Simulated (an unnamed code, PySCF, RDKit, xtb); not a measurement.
# AlSi2PH6: a search for the lowest isomer, part 2 of 3

Task: start from the formula AlSi2PH6, draw up candidate structures, narrow them down in stages, and characterise the one that lies lowest at 600 K.

xtb, the unnamed code and PySCF; isolated molecules.

## 7. After refinement

| label | spin | r2SCAN-D4/def2-SVP (kcal/mol) | r2SCAN-D4/def2-SVP, relaxed (kcal/mol) | time | note |
| --- | --- | --- | --- | --- | --- |
| c243ar | singlet | -10.3 | 0.0 | 2.6 s |  |
| c243a | singlet | 0.0 | 0.0 | 17 s | same minimum as c243ar |
| c359ar | singlet | -2.0 | 8.3 | 2.6 s |  |
| c058a | singlet | 3.8 | 9.8 | 8.7 s |  |
| c921b | singlet | 4.3 | 10.5 | 14 s |  |
| c212a | singlet | 4.1 | 10.6 | 9.9 s |  |

c243ar: Bond lengths: Al1–P2 2.474 Å, Al1–Si3 2.452 Å, P2–Si4 2.271 Å, Si3–Si4 2.292 Å, Al1–H5 1.587 Å, Al1–H6 1.586 Å, Si3–H7 1.508 Å, Si4–H8 1.487 Å, Si4–H9 1.489 Å, P2–H10 1.424 Å. Some angles: Al1–P2–Si4 104.2°, P2–Al1–Si3 63.2°, Al1–Si3–Si4 104.2°, P2–Si4–Si3 68.9°, Al1–P2–H10 112.8°, Si4–P2–H10 100.6°, P2–Al1–H5 113.1°, P2–Al1–H6 105.8°, Si3–Al1–H5 115.5°, Si3–Al1–H6 114.1°.

c243a: Bond lengths: Al1–P2 2.474 Å, Al1–Si3 2.453 Å, P2–Si4 2.271 Å, Si3–Si4 2.293 Å, Al1–H5 1.587 Å, Al1–H6 1.586 Å, Si3–H7 1.508 Å, Si4–H8 1.487 Å, Si4–H9 1.489 Å, P2–H10 1.424 Å. Some angles: Al1–P2–Si4 104.2°, P2–Al1–Si3 63.2°, Al1–Si3–Si4 104.2°, P2–Si4–Si3 68.9°, Al1–P2–H10 112.8°, Si4–P2–H10 100.6°, P2–Al1–H5 113.1°, P2–Al1–H6 105.9°, Si3–Al1–H5 115.5°, Si3–Al1–H6 114.1°.

c359ar: Bond lengths: Al1–Si3 2.404 Å, P2–Si3 2.330 Å, P2–Si4 2.267 Å, Si3–Si4 2.306 Å, Al1–H5 1.590 Å, Al1–H6 1.588 Å, Si3–H7 1.493 Å, Si4–H8 1.487 Å, Si4–H9 1.488 Å, P2–H10 1.433 Å. Some angles: Al1–Si3–P2 116.1°, Al1–Si3–Si4 113.8°, P2–Si3–Si4 58.5°, Si3–P2–Si4 60.2°, P2–Si4–Si3 61.3°, Al1–Si3–H7 126.5°, P2–Si3–H7 109.6°, Si4–Si3–H7 112.9°, Si3–Al1–H5 114.9°, Si3–Al1–H6 123.2°.

c058a: Bond lengths: Al1–P2 2.308 Å, P2–Si3 2.089 Å, Si3–Si4 2.364 Å, Al1–H5 1.595 Å, Al1–H6 1.589 Å, Si3–H7 1.501 Å, Si4–H8 1.491 Å, Si4–H9 1.497 Å, Si4–H10 1.491 Å. Some angles: Al1–P2–Si3 92.4°, P2–Si3–Si4 134.1°, P2–Al1–H5 121.2°, P2–Al1–H6 119.3°, P2–Si3–H7 116.8°, Si4–Si3–H7 109.1°, Si3–Si4–H8 111.5°, Si3–Si4–H9 105.5°, Si3–Si4–H10 111.5°, H5–Al1–H6 119.5°.

## 8. Harmonic analysis of the finalists

The lowest few in one piece go on as finalists (c921b, c212a drop out). Harmonic vibrations at r2SCAN-D4/def2-SVP test each finalist and give the zero-point energy and the thermal terms. The first, c243ar:

Contents of input.yaml:

```yaml
crystal:
  periodic: [false, false, false]
  atoms:
    - symbol: Al
      position_ang: [-1.885569, 3.414307, 0.461100]
    - symbol: P
      position_ang: [-0.213338, 1.993652, -0.681090]
    - symbol: Si
      position_ang: [-1.201436, 1.363454, 1.618850]
    - symbol: Si
      position_ang: [0.991693, 1.080975, 1.014277]
    - symbol: H
      position_ang: [-3.315029, 3.367233, -0.226048]
    - symbol: H
      position_ang: [-1.104008, 4.713815, 0.927215]
    - symbol: H
      position_ang: [-1.824438, 0.059430, 1.189736]
    - symbol: H
      position_ang: [2.030388, 2.041522, 1.471451]
    - symbol: H
      position_ang: [1.542025, -0.261227, 0.679262]
    - symbol: H
      position_ang: [-0.784857, 0.823891, -1.256801]
basis:
  gaussian: {orbitals: def2-SVP}
hamiltonian: {xc: {name: r2SCAN}, dispersion: d4}
scf: {lower_state_search: off}
phonons: {}
```

On the command line:

```bash
$ dft run input.yaml --threads 2 --pin off --max-ram 4350MiB --events-out events.jsonl --progress --plain --runs-dir runs
```

Standard output, cut to the lines that bear on the results:

```text
Warning: RAYON_NUM_THREADS=2 ignored (pool sized by the plan → 2); use --threads N
Functional definition: r2SCAN
  name "r2SCAN"
[...]
1140 factors; their error is unknown
[...]
mean field -31725.50923125 eV, -1165.8909599258 hartree, gradient 3.5e-6 eV, S^2 0.000000; 0 other end points of the search recorded, 0 dependent functions left out
[...]
reference -31725.50924388 eV, -1165.8909603900 hartree; 31, 31 occupied and 71, 71 virtual orbitals, 1140 factors
[...]
Atom 9 at    -0.784857     0.823891    -1.256801 Å, force    -0.000358    -0.000789     0.000037 eV/Å
Dipole moment:     0.237634    -0.404110     0.025562 e Å
Vibrations: 103.68 221.23 255.36 357.71 374.50 379.45 390.36 473.36 491.77 512.10 522.51 542.12 568.65 639.47 705.14 725.08 764.74 905.24 1923.36 1939.10 2145.22 2237.07 2262.43 2430.66 cm⁻¹, zero-point energy 1.355785 eV
Checks for a lower state left out: stability, starts, cluster_reference, orbital_swaps, neighbouring_geometries, increment
```

It took 64 s on 2 threads of Intel Xeon 6975P-C (Granite Rapids), shared host; peak memory 0.16 GiB.

## 9. Zero-point energy and free-energy terms

At 600 K and 1 atm, ideal gas, rigid rotor and harmonic oscillator:

| label | SMILES | spin | point group | lowest mode (cm⁻¹) | zero-point (kcal/mol) | G − E (kcal/mol) |
| --- | --- | --- | --- | --- | --- | --- |
| c243ar | [AlH2]1[SiH][SiH2][PH]1 ‡ | singlet | C1 | 104 | 31.3 | -18.8 |
| c359ar | [AlH2][Si@H]1[SiH2][P@H]1 | singlet | C1 | 41 | 30.8 | -22.0 |
| c058a | [AlH2]/[P]=[SiH]\[SiH3] | singlet | Cs | 72 | 30.9 | -21.4 |

Chiral structures get −RT ln 2 for their mirror image.

‡ marks the bonded skeleton alone, with all bonds drawn single: no Lewis structure was assigned that passes a check against the bond lengths.

## 10. Energies at the top level

Single points at CCSD(T)/def2-SVP + MP2/def2-TZVPP - MP2/def2-SVP on the refined geometries decide the order.

c243ar, CCSD(T)/def2-SVP:

Contents of input.yaml:

```yaml
crystal:
  periodic: [false, false, false]
  atoms:
    - {symbol: Al, position_ang: [-1.885569, 3.414307, 0.461100]}
    - {symbol: P, position_ang: [-0.213338, 1.993652, -0.681090]}
    - {symbol: Si, position_ang: [-1.201436, 1.363454, 1.618850]}
    - {symbol: Si, position_ang: [0.991693, 1.080975, 1.014277]}
    - {symbol: H, position_ang: [-3.315029, 3.367233, -0.226048]}
    - {symbol: H, position_ang: [-1.104008, 4.713815, 0.927215]}
    - {symbol: H, position_ang: [-1.824438, 0.059430, 1.189736]}
    - {symbol: H, position_ang: [2.030388, 2.041522, 1.471451]}
    - {symbol: H, position_ang: [1.542025, -0.261227, 0.679262]}
    - {symbol: H, position_ang: [-0.784857, 0.823891, -1.256801]}
basis:
  gaussian:
    orbitals: def2-SVP
total_charge: 0
correlation:
  method: ccsd_t
  frozen_orbitals: {Si: 5, Al: 5, H: 0, P: 5}
```

On the command line:

```bash
$ dft run input.yaml --threads 2 --pin off --max-ram 4350MiB --events-out events.jsonl --progress --plain --runs-dir runs
```

Standard output, cut to the lines that bear on the results:

```text
Warning: RAYON_NUM_THREADS=2 ignored (pool sized by the plan → 2); use --threads N
Functional definition: HF
  name "HF"
[...]
962 factors; integrals over basis functions are off by at most 1.1e-3 eV
[...]
mean field -31663.64076981 eV, -1163.6173359038 hartree, gradient 1.1e-6 eV, S^2 0.000000; 0 other end points of the search recorded, 0 dependent functions left out
20 core orbitals not correlated: weight in the atoms' cores, before any rotation towards them, 1.000 or more for the frozen orbitals, at most 0.000 for the correlated occupied ones
reference -31663.64076981 eV, -1163.6173359038 hartree; 11, 11 occupied and 71, 71 virtual orbitals, 962 factors
second order -10.51612024 eV of doubles, -0.00000000 eV of singles
cycle   1  -11.67519088 eV  change    -1.2e0 eV  update   1.0e-1
[...]
cycle   9  -12.22962844 eV  change    5.4e-7 eV  update   2.4e-5
perturbative correction -0.49420715 eV, -0.0181617778 hartree
Total energy: -31676.36460539 eV, -1164.0849282372 hartree
```

Wall time 2.6 s (2 threads of Intel Xeon 6975P-C (Granite Rapids), shared host); peak memory 0.34 GiB.

## 11. c243ar at MP2/def2-TZVPP

input.yaml: that of step 10 with these lines changed.

```diff
@@ -14,7 +14,4 @@
 basis:
-  gaussian:
-    orbitals: def2-SVP
-total_charge: 0
-correlation:
-  method: ccsd_t
-  frozen_orbitals: {Si: 5, Al: 5, H: 0, P: 5}
+  gaussian: {orbitals: def2-TZVPP}
+magnetization: {spin_polarized: false, initial_magnetization: 0}
+correlation: {method: mp2, frozen_orbitals: {Si: 5, Al: 5, H: 0, P: 5}}
```

On the command line:

```bash
$ dft run input.yaml --threads 2 --pin off --max-ram 4350MiB --events-out events.jsonl --progress --plain --runs-dir runs
```

Standard output, cut to the lines that bear on the results:

```text
Warning: RAYON_NUM_THREADS=2 ignored (pool sized by the plan → 2); use --threads N
[... 2 set-up lines as earlier in the session ...]
[...]
1443 factors; integrals over basis functions are off by at most 1.2e-3 eV
[...]
mean field -31674.68565454 eV, -1164.0232279311 hartree, gradient 2.9e-6 eV, S^2 0.000000; 0 other end points of the search recorded, 0 dependent functions left out
20 core orbitals not correlated: weight in the atoms' cores, before any rotation towards them, 1.000 or more for the frozen orbitals, at most 0.000 for the correlated occupied ones
reference -31674.68565454 eV, -1164.0232279311 hartree; 11, 11 occupied and 221, 221 virtual orbitals, 1443 factors
second order -13.26715262 eV of doubles, -0.00000000 eV of singles
Total energy: -31687.95280716 eV, -1164.5107867973 hartree
```

Run time: 4.8 s. Hardware: 2 threads of Intel Xeon 6975P-C (Granite Rapids), shared host; peak memory 0.63 GiB.

## 12. c359ar at CCSD(T)/def2-SVP

Contents of input.yaml:

```yaml
crystal:
  periodic: [false, false, false]
  atoms:
    - {symbol: Al, position_ang: [0.496859, 0.473491, -0.879523]}
    - {symbol: P, position_ang: [-1.937438, 1.527509, 2.137734]}
    - {symbol: Si, position_ang: [0.183243, 1.669151, 1.181945]}
    - {symbol: Si, position_ang: [-1.324015, 3.407635, 1.029049]}
    - {symbol: H, position_ang: [-0.809013, 0.327404, -1.775065]}
    - {symbol: H, position_ang: [1.903939, -0.091862, -1.352539]}
    - {symbol: H, position_ang: [1.203027, 1.875831, 2.252757]}
    - {symbol: H, position_ang: [-1.148027, 4.602975, 1.896573]}
    - {symbol: H, position_ang: [-2.004824, 3.699292, -0.262044]}
    - {symbol: H, position_ang: [-2.501107, 0.949125, 0.953933]}
basis:
  gaussian: {orbitals: def2-SVP}
correlation: {method: ccsd_t, frozen_orbitals: {Si: 5, Al: 5, H: 0, P: 5}}
```

On the command line:

```bash
$ dft run input.yaml --threads 2 --pin off --max-ram 4350MiB --events-out events.jsonl --progress --plain --runs-dir runs
```

Standard output, cut to the lines that bear on the results:

```text
Warning: RAYON_NUM_THREADS=2 ignored (pool sized by the plan → 2); use --threads N
[... 2 set-up lines as earlier in the session ...]
[...]
962 factors; integrals over basis functions are off by at most 1.1e-3 eV
[...]
mean field -31663.55435469 eV, -1163.6141602068 hartree, gradient 2.0e-6 eV, S^2 0.000000; 0 other end points of the search recorded, 0 dependent functions left out
20 core orbitals not correlated: weight in the atoms' cores, before any rotation towards them, 1.000 or more for the frozen orbitals, at most 0.000 for the correlated occupied ones
reference -31663.55435469 eV, -1163.6141602068 hartree; 11, 11 occupied and 71, 71 virtual orbitals, 962 factors
second order -10.26598326 eV of doubles, -0.00000000 eV of singles
cycle   1  -11.49350593 eV  change    -1.2e0 eV  update   1.0e-1
[...]
cycle  10  -12.04271918 eV  change    1.5e-5 eV  update   1.5e-5
perturbative correction -0.44649309 eV, -0.0164083183 hartree
Total energy: -31676.04356696 eV, -1164.0731302923 hartree
```

It took 2.8 s on 2 threads of Intel Xeon 6975P-C (Granite Rapids), shared host; peak memory 0.34 GiB.

For c058a the log finds that unrestricted Hartree-Fock orbitals lie lower, a sign to watch the closed-shell reference there.

## 13. The ranking

Energies in kcal/mol from c243ar; G adds the thermal terms to the CCSD(T)/def2-SVP + MP2/def2-TZVPP - MP2/def2-SVP energy. The columns left of the relaxed level are at the tight-binding geometries, except for labels with r, relaxed at the screening level.

| label | SMILES | spin | r2SCAN-D4/def2-SVP | r2SCAN-D4/def2-SVP, relaxed | HF/def2-SVP | MP2/def2-SVP | CCSD(T)/def2-SVP + MP2/def2-TZVPP - MP2/def2-SVP | G | share at equilibrium | T1 |
| --- | --- | --- | --- | --- | --- | --- | --- | --- | --- | --- |
| c243ar | [AlH2]1[SiH][SiH2][PH]1 ‡ | singlet | 0.0 | 0.0 | 0.0 | 0.0 | 0.0 | 0.0 | 93.6 % | 0.015 |
| c058a | [AlH2]/[P]=[SiH]\[SiH3] | singlet | 14.1 | 9.8 | -0.4 | 5.1 | 6.2 | 3.6 | 4.7 % | 0.017 |
| c359ar | [AlH2][Si@H]1[SiH2][P@H]1 | singlet | 8.3 | 8.3 | 2.0 | 7.8 | 8.0 | 4.8 | 1.7 % | 0.015 |

‡ marks the bonded skeleton alone, with all bonds drawn single: no Lewis structure was assigned that passes a check against the bond lengths.

Lowest found: c243ar, `[AlH2]1[SiH][SiH2][PH]1` ‡, a singlet of point group C1. Bond lengths: Al1–P2 2.474 Å, Al1–Si3 2.452 Å, P2–Si4 2.271 Å, Si3–Si4 2.292 Å, Al1–H5 1.587 Å, Al1–H6 1.586 Å, Si3–H7 1.508 Å, Si4–H8 1.487 Å, Si4–H9 1.489 Å, P2–H10 1.424 Å. Some angles: Al1–P2–Si4 104.2°, P2–Al1–Si3 63.2°, Al1–Si3–Si4 104.2°, P2–Si4–Si3 68.9°, Al1–P2–H10 112.8°, Si4–P2–H10 100.6°, P2–Al1–H5 113.1°, P2–Al1–H6 105.8°, Si3–Al1–H5 115.5°, Si3–Al1–H6 114.1°.

```xyz
10

Al   -1.8856    3.4143    0.4611
P    -0.2133    1.9937   -0.6811
Si   -1.2014    1.3635    1.6188
Si    0.9917    1.0810    1.0143
H    -3.3150    3.3672   -0.2260
H    -1.1040    4.7138    0.9272
H    -1.8244    0.0594    1.1897
H     2.0304    2.0415    1.4715
H     1.5420   -0.2612    0.6793
H    -0.7849    0.8239   -1.2568
```

‡ marks the bonded skeleton alone, with all bonds drawn single: no Lewis structure was assigned that passes a check against the bond lengths.

## 14. Density, orbitals and dipole (PBE0/def2-TZVPD)

Contents of input.yaml:

```yaml
crystal:
  periodic: [false, false, false]
  atoms:
    - {symbol: Al, position_ang: [-1.885569, 3.414307, 0.461100]}
    - {symbol: P, position_ang: [-0.213338, 1.993652, -0.681090]}
    - {symbol: Si, position_ang: [-1.201436, 1.363454, 1.618850]}
    - {symbol: Si, position_ang: [0.991693, 1.080975, 1.014277]}
    - {symbol: H, position_ang: [-3.315029, 3.367233, -0.226048]}
    - {symbol: H, position_ang: [-1.104008, 4.713815, 0.927215]}
    - {symbol: H, position_ang: [-1.824438, 0.059430, 1.189736]}
    - {symbol: H, position_ang: [2.030388, 2.041522, 1.471451]}
    - {symbol: H, position_ang: [1.542025, -0.261227, 0.679262]}
    - {symbol: H, position_ang: [-0.784857, 0.823891, -1.256801]}
basis:
  gaussian: {orbitals: def2-TZVPD}
hamiltonian: {xc: pbe0}
output: {forces: true, orbitals: {seedname: orbitals}}
```

On the command line:

```bash
$ dft run input.yaml --threads 2 --pin off --max-ram 4350MiB --events-out events.jsonl --progress --plain --runs-dir runs
```

Standard output, cut to the lines that bear on the results:

```text
Warning: RAYON_NUM_THREADS=2 ignored (pool sized by the plan → 2); use --threads N
Functional definition: PBE0
  name "PBE0"
[...]
1484 factors; their error is unknown
[...]
mean field -31726.01212376 eV, -1165.9094408847 hartree, gradient 1.5e-5 eV, S^2 0.000000; 0 other end points of the search recorded, 0 dependent functions left out
[...]
reference -31726.01216636 eV, -1165.9094424504 hartree; 31, 31 occupied and 195, 195 virtual orbitals, 1484 factors
[...]
Atom 5 at    -1.104008     4.713815     0.927215 Å, force    -0.021880    -0.030357    -0.009257 eV/Å
Atom 6 at    -1.824438     0.059430     1.189736 Å, force     0.063217     0.105643     0.025238 eV/Å
Atom 7 at     2.030388     2.041522     1.471451 Å, force    -0.075832    -0.084548    -0.034191 eV/Å
Atom 8 at     1.542025    -0.261227     0.679262 Å, force    -0.033135     0.117568     0.044072 eV/Å
Atom 9 at    -0.784857     0.823891    -1.256801 Å, force     0.077818     0.149542     0.100274 eV/Å
Dipole moment:     0.232791    -0.364007     0.068359 e Å
```

Run time: 5.7 s. Hardware: 2 threads of Intel Xeon 6975P-C (Granite Rapids), shared host; peak memory 0.73 GiB.

## 15. Frequencies after a tight-binding relaxation (GFN2-xTB)

Contents of start.xyz:

```xyz
10
c243ar
Al    -1.885569     3.414307     0.461100
P     -0.213338     1.993652    -0.681090
Si    -1.201436     1.363454     1.618850
Si     0.991693     1.080975     1.014277
H     -3.315029     3.367233    -0.226048
H     -1.104008     4.713815     0.927215
H     -1.824438     0.059430     1.189736
H      2.030388     2.041522     1.471451
H      1.542025    -0.261227     0.679262
H     -0.784857     0.823891    -1.256801
```

On the command line:

```bash
$ xtb start.xyz --gfn 2 --ohess tight
```

Standard output, cut to the lines that bear on the results:

```text
[...]
         ::                     SUMMARY                     ::
         :::::::::::::::::::::::::::::::::::::::::::::::::::::
         :: total energy             -10.073271594443 Eh    ::
         :: gradient norm              0.000156129026 Eh/a0 ::
         :: HOMO-LUMO gap              1.767765358455 eV    ::
         ::.................................................::
         :: SCC energy               -10.142685193479 Eh    ::
         :: -> isotropic ES            0.065726690437 Eh    ::
         :: -> anisotropic ES         -0.026484167972 Eh    ::
         :: -> anisotropic XC         -0.010745808311 Eh    ::
         :: -> dispersion             -0.009332658417 Eh    ::
         :: repulsion energy           0.069413599036 Eh    ::
         :: add. restraining           0.000000000000 Eh    ::
         :: total charge              -0.000000000000 e     ::
         :::::::::::::::::::::::::::::::::::::::::::::::::::::
[...]
          | TOTAL ENERGY              -10.073271594451 Eh   |
          | TOTAL ENTHALPY            -10.018400914856 Eh   |
          | TOTAL FREE ENERGY         -10.060757838079 Eh   |
          | GRADIENT NORM               0.000156031884 Eh/α |
[...]
```

(Part 2 of 3 ends here.)
